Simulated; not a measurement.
# CuI (wurtzite type): optics runs under varied settings, part 2 of 2

Aim: run 3 optics inputs for CuI (wurtzite type) as typed, and read from each log whether it ends well.

Plane waves, PAW; the settings change from run to run, as each input shows; no spin polarisation; no spin-orbit coupling unless a run is so named. The steps go on from the part before.

## 4. Input 3

Contents of input.yaml:

```yaml
crystal:
  lattice:
    - [4.2464565434, 0.0, 0.0]
    - [-2.1232282717, 3.6775392427, 0.0]
    - [0.0, 0.0, 7.0005586693]
  atoms:
    - { symbol: Cu, position: [0.3333333333, 0.6666666667, 0.0015351594] }
    - { symbol: Cu, position: [0.6666666667, 0.3333333333, 0.5015351594] }
    - { symbol: I, position: [0.3333333333, 0.6666666667, 0.3734648406] }
    - { symbol: I, position: [0.6666666667, 0.3333333333, 0.8734648406] }
kpoints:
  mp_grid: { grid: [6, 6, 2] }
hamiltonian:
  xc: pbesol
scf:
  occupations: { method: fixed }
output:
  optics:
    e_range: [0.5, 10]
    de: 0.2
    sigma: 0.15
    scissors: 0.6
    scheme: gaussian
    bands: { spectra_wanted_up_to: 10 }
  write_density: true
  write_potential: true
  elf: true
  volumetric_format: npy
```

Command:

```bash
> dft run input.yaml --threads 4 --pin off --max-ram 3686MiB --backend cpu --events-out ev --progress --plain --runs-dir out
```

Standard output:

```text
Warning: RAYON_NUM_THREADS=4 ignored (pool sized by the plan → 4); use --threads N
Engine: dft, aarch64-unknown-linux-gnu
Pseudopotentials: kind: paw
Pseudopotential: Cu, paw, valence charge 19, recommended cutoff 420 eV (normal), Cu.paw
Pseudopotential: I, paw, valence charge 17, recommended cutoff 420 eV (normal), I.paw
Functional definition: PBEsol
  exchange = pbesol_x
  correlation = pbesol_c
Crystal: 4 atoms, lattice volume = 109.324 Å³
Basis set: ecut = 420 eV, 2105 PW (Γ)
Bands: 44, of which v1, the nominal top of the filled ones, is band 36 counted from 1 (35 counted from 0)
Symmetry: 12 space group operations
Space group: P63mc (ITA 186), of the structure as read, at distance tolerance 4.8e-5 Å
k-points: 14 of 72
Non-local potential: Cu, projectors of the file, l = 0: 3, l = 1: 2, l = 2: 3, l = 3: 1
Non-local potential: I, projectors of the file, l = 0: 2, l = 1: 2, l = 2: 2, l = 3: 2
PAW form: soft (Blöchl's): semilocal exchange-correlation on the pseudo side does not see the compensation charge
PAW frozen core: Cu, regenerated for the run's functional, and the local potential with it (the file was generated under x = pbe(κ = 0.804, μ = 0.2195149727645171), c = pbe(β = 0.06672455060314922))
PAW frozen core: I, regenerated for the run's functional, and the local potential with it (the file was generated under x = pbe(κ = 0.804, μ = 0.2195149727645171), c = pbe(β = 0.06672455060314922))
PAW one-centre angular grid: Cu, 590 points (default); XC on 64 Gauss nodes
PAW one-centre angular grid: I, 590 points (default); XC on 64 Gauss nodes
Initial density: superposition of atomic densities (neutral atoms: chi_scale 0, normalization atom), corrected by the library's trained network
Initial wavefunctions: pseudopotential atomic-orbital guess
Functional: x = pbesol(κ = 0.804, μ = 0.12345679012345678), c = pbesol(β = 0.046)
SCF iter   1: F=—  HF=-28042.554282 eV  |F-HF|=—  |Δ(HF+E_count)|=         —  Δρ=8.19e-3  dr2=4.28e-2  ethr=1.77e-3  ⟨swp⟩=5.1  Hψ=2112  notcnv=0  defer=79
preconditioner: auto → Resta (q_TF=auto, 2.545 Å⁻¹)  ε∞=6.7  [insulator: Δε(μ)=1.014 eV  Ē_g=8.931 eV  n_scr=34 (ndim 8)  ℏωp=21.3 eV  f_vac=0.168  ε∞_Penn≈6.7]
SCF iter   2: F=—  HF=-28042.551366 eV  |F-HF|=—  |Δ(HF+E_count)|=   2.92e-3  Δρ=5.83e-3  dr2=2.31e-2  ethr=5.94e-5  ⟨swp⟩=2.0  Hψ=1261  notcnv=0  defer=83
SCF iter   3: F=—  HF=-28042.544001 eV  |F-HF|=—  |Δ(HF+E_count)|=   7.37e-3  Δρ=1.49e-3  dr2=2.55e-3  ethr=3.21e-5  ⟨swp⟩=2.1  Hψ=821  notcnv=0  defer=83
SCF iter   4: F=—  HF=-28042.543649 eV  |F-HF|=—  |Δ(HF+E_count)|=   3.52e-4  Δρ=4.22e-4  dr2=1.43e-4  ethr=3.53e-6  ⟨swp⟩=2.1  Hψ=862  notcnv=0  defer=83
SCF iter   5: F=—  HF=-28042.543699 eV  |F-HF|=—  |Δ(HF+E_count)|=   4.98e-5  Δρ=1.34e-4  dr2=3.65e-5  ethr=1.99e-7  ⟨swp⟩=2.5  Hψ=953  notcnv=0  defer=83
SCF iter   6: F=—  HF=-28042.543750 eV  |F-HF|=—  |Δ(HF+E_count)|=   5.11e-5  Δρ=5.15e-5  dr2=2.38e-6  ethr=5.07e-8  ⟨swp⟩=2.0  Hψ=831  notcnv=0  defer=76
SCF iter   7: F=—  HF=-28042.543743 eV  |F-HF|=—  |Δ(HF+E_count)|=   6.63e-6  Δρ=2.80e-5  dr2=7.43e-7  ethr=3.30e-9  ⟨swp⟩=2.0  Hψ=972  notcnv=0  defer=73
SCF iter   8: F=—  HF=-28042.543744 eV  |F-HF|=—  |Δ(HF+E_count)|=   6.67e-7  Δρ=6.15e-6  dr2=4.57e-8  ethr=1.03e-9  ⟨swp⟩=2.0  Hψ=815  notcnv=0  defer=73
SCF iter   9: F=—  HF=-28042.543744 eV  |F-HF|=—  |Δ(HF+E_count)|=   6.45e-8  Δρ=3.09e-6  dr2=9.72e-9  ethr=6.35e-11  ⟨swp⟩=2.0  Hψ=804  notcnv=0  defer=73
SCF iter  10: F=—  HF=-28042.543744 eV  |F-HF|=—  |Δ(HF+E_count)|=   1.03e-8  Δρ=3.94e-7  dr2=3.27e-10  ethr=1.35e-11  ⟨swp⟩=2.0  Hψ=806  notcnv=0  defer=73
SCF iter  11: F=—  HF=-28042.543744 eV  |F-HF|=—  |Δ(HF+E_count)|=  4.15e-10  Δρ=4.02e-7  dr2=1.21e-10  ethr=1.00e-12  ⟨swp⟩=2.1  Hψ=907  notcnv=0  defer=73
SCF iter  12: F=-28042.543744 eV  HF=-28042.543744 eV  |F-HF|=1.46e-11  |Δ(HF+E_count)|=  2.55e-11  Δρ=6.32e-8  dr2=4.98e-12  ethr=1.00e-12  ⟨swp⟩=11.5  Hψ=3035  notcnv=0
SCF 1 converged in 12 iterations: F = -28042.543744 eV  dr2 = 4.98e-12
NSCF: frozen V_eff on 14 k-points
Optics k sum: 0 of 14 k-points
[...]
output.optics: what the bands over the 59 summed would add to eps1, eps2 and the energy-loss function is held between a lower and an upper bound (8 Lanczos steps). eps1, eps2 and their loss function (loss_summed_bands) are given on every row as the summed bands alone make them. Along an axis, on a row where the two bounds hold the loss function to about 1 % of the greater of itself and 0.5 % of |1/eps|, its cell (loss_completed) is given, with the completed eps1 and eps2 that it is formed of (a cell that is left empty reads nan in the table and null in the record). The two bounds hold it so along every axis on all 48 rows up to 10.000 eV. The run works to bound the rows up to 10.000 eV and no higher ones: a peak of the loss function over that energy may be left empty with no warning. To have the run work for it, set output.optics.bands.spectra_wanted_up_to to a higher energy. perfect_screening_sum, loss_f_sum_n_eff and, beside carriers, perfect_screening_limit are those of loss_summed_bands: over the bounded function the two sums would run over rows that are not all bounded, and lack what the bands left out lay past the top of the energy grid. Bounded is said of the bands left out alone, which are those that the basis at basis.ecutwfc holds: it says nothing of that cutoff, of the k-point mesh, of what the sum inside its cells errs by (eps2_relative_error), of the factors of all_electron_strengths, nor of how far the SCF is converged. The bands left out are taken at the k-points, and what their mean over the points' cells stands off that by is in neither bound: the run's estimate of it, which the test of a row counts in, is 0.02 % of |eps| at the most among the values given; where the mean stood off by over 0.5 % the points' spread read 0.1 to 3 times that
SCF converged after 12 iterations
Free energy (F): -28042.543744 eV
Harris-Foulkes:  -28042.543744 eV  (|F-HF|=1.46e-11)
Internal energy: -28042.543744 eV  (E = F + TS)
E sigma→0 (E₀):  -28042.543744 eV
Fermi energy:    8.283467 eV
--- Per-component energies (eV) ---
  E_band       = -1727.252021
  E_kinetic    = 979.961150
  E_local      = -15176.427847  (includes V_loc(G=0)·N_el)
  E_nonlocal   = 634.271680
  E_hartree    = 7048.351357
  E_xc         = -427.451588
  E_vxc        = -481.284043  (∫ρ·V_xc dr)
  E_paw        = -12751.771812  (= ΣΔE_a)
  E_vpaw       = -1780.476252  (= ΣTr[D̂ρ^β])
  E_aug_tail   = 0.000652  (compensation charges beyond the density's cutoff)
  E_ewald      = -8350.714024
  E_core_change = 1.236689  (= ΣΔE_core)
  E_smearing   = -0.000000  (= −TS)
  E_closure    = 0.000000  (closes the sum)
  Σ components = -28042.543744   (vs F -28042.543744, Δ=0.00e0)
--- Band table (eV; the first three rows and the last of 14) ---
  k-point 0: bands = ["-102.9872", "-102.9872", "-60.5534", "-60.5533", "-60.5506", "-60.5506", "-60.5506", "-60.5506", "-37.4471", "-37.4471", "-37.4443", "-37.4443", "-37.4441", "-37.4441", "-37.4392", "-37.4392", "-37.4390", "-37.4390", "-5.8699", "-5.2929", "2.5165", "4.5284", "4.5813", "4.5813", "4.5836", "4.5836", "6.2708", "6.2708", "6.3751", "6.3751", "6.3844", "7.5423", "7.5423", "8.2032", "8.2835", "8.2835", "9.3810", "10.2734", "13.1016", "13.1016", "13.2203", "14.2736", "14.2736", "16.0603"]
  k-point 1: bands = ["-102.9872", "-102.9872", "-60.5534", "-60.5534", "-60.5506", "-60.5506", "-60.5506", "-60.5506", "-37.4471", "-37.4471", "-37.4442", "-37.4442", "-37.4442", "-37.4442", "-37.4391", "-37.4391", "-37.4391", "-37.4391", "-5.6004", "-5.6004", "3.4736", "3.4736", "4.5754", "4.5754", "4.5754", "4.5754", "6.3362", "6.3362", "6.3362", "6.3362", "6.9275", "6.9275", "7.8827", "7.8827", "7.8827", "7.8827", "10.5729", "10.5729", "13.5103", "13.5103", "13.5103", "13.5103", "13.6254", "13.6254"]
  k-point 2: bands = ["-102.9872", "-102.9872", "-60.5534", "-60.5534", "-60.5506", "-60.5506", "-60.5506", "-60.5506", "-37.4470", "-37.4470", "-37.4444", "-37.4443", "-37.4442", "-37.4441", "-37.4392", "-37.4391", "-37.4390", "-37.4389", "-5.7505", "-5.2279", "2.6948", "4.1054", "4.2041", "4.5304", "4.5421", "4.6069", "6.2189", "6.2679", "6.2996", "6.3869", "6.4562", "7.0235", "7.2865", "7.5466", "8.0115", "8.1026", "10.3912", "11.0875", "12.5990", "13.4620", "13.4673", "14.1922", "14.8158", "15.0121"]
  k-point 13: bands = ["-102.9872", "-102.9872", "-60.5534", "-60.5534", "-60.5507", "-60.5507", "-60.5507", "-60.5507", "-37.4468", "-37.4468", "-37.4443", "-37.4443", "-37.4442", "-37.4442", "-37.4390", "-37.4390", "-37.4389", "-37.4389", "-5.1284", "-5.1284", "2.8033", "2.8033", "3.7251", "3.7251", "4.6477", "4.6477", "6.2382", "6.2382", "6.3701", "6.3701", "6.5483", "6.5483", "6.6638", "6.6638", "7.1531", "7.1531", "11.4736", "11.4736", "13.2172", "13.2172", "14.1099", "14.1099", "16.0312", "16.0312"]
```

Wall time 41 s (4 threads of Arm Neoverse V2, shared host); peak memory 0.9 GiB.

From the head of optics.tsv:

```
# eps_inf(xx yy zz) = 6.239401 6.239401 6.361833
# eps_inf_bands = all
# eps_inf_summed_bands(xx yy zz) = 6.072488 6.072488 6.195159
# eps_inf_completed(xx yy zz) = 6.239401 6.239401 6.361833
# eps2_relative_error = 0.0020
# eps_inf_relative_error = 0.0045
# f_sum_n_eff(xx yy zz) = 21.974794 21.974794 21.995852 of n_electrons = 72.000000
# n_bands = 59
# n_bands_set_by = photon_energy
# valid_up_to_ev = 15.466635
# least_direct_gap_ev = 1.097490e0 at k(fractional) = 0.000000 0.000000 0.000000, k_point = 0, channel = 0, bands = 35 36 (counted from 0)
```

The dielectric function from optics.tsv (yy equals xx), one row in 3 (narrow peaks fall between the rows):

```
E (eV)  ε₂ xx  ε₂ zz  ε₁ xx  ε₁ zz
  1.00   0.00   0.00   6.31   6.44
  1.60   0.07   0.02   6.97   7.05
  2.20   0.91   1.04   7.10   7.42
  2.80   1.05   1.30   7.57   7.68
  3.40   2.55   1.81   8.95   8.94
  4.00   4.69   7.10   8.70   9.05
  4.60   6.33   6.52   6.04   5.85
  5.20   4.54   5.02   5.57   5.69
  5.80   9.21   9.22   5.70   4.62
  6.40   6.79   5.66   4.10   3.56
  7.00  10.79  11.14   3.85   3.00
  7.60   7.69   7.22  -3.54  -3.32
  8.20   3.98   4.63  -1.24  -0.84
  8.80   5.41   5.63  -1.35  -2.01
  9.40   3.87   3.85  -1.97  -1.90
 10.00   3.42   3.30  -2.36  -2.79
```

Tallest peaks of ε₂ (mean of the periodic axes): 7.0 at 4.40 eV, 9.2 at 5.80 eV, 11.6 at 7.20 eV.

## 5. How the runs ended

What follows sums up all 2 parts.

| input | settings | ended | result | fault | time |
| --- | --- | --- | --- | --- | --- |
| 1 | PBEsol, 6×6×4, fermi-dirac width 0.4 eV, scissors 1.5 eV | ended, no usable result |  | the energy step is wider than the whole range | 67 s |
| 2 | PBEsol, 6×6×4, fermi-dirac width 0.05 eV, scissors 2.5 eV | converged | ε∞ 4.53 (xx, yy), 4.62 (zz); tallest peak of ε₂: not reached: ε₂ still climbs at 7.6 eV (peaks narrower than the grid or mesh resolves) |  | 80 s |
| 3 | PBEsol, 6×6×2, gaussian width 0.15 eV, scissors 0.6 eV | converged | ε∞ 6.24 (xx, yy), 6.36 (zz); tallest peak of ε₂: 11.6 at 7.20 eV |  | 41 s |

In words: 1 ended, no usable result, 2 converged. Among the runs without a faulty setting ε∞ spans 4.56 (PBEsol, scissors 2.5 eV) to 6.28 (PBEsol, scissors 0.6 eV); meshes, bands summed and other settings differ too, as the inputs show. These values shouldn't be quoted for the material: the settings weren't chosen for accuracy.
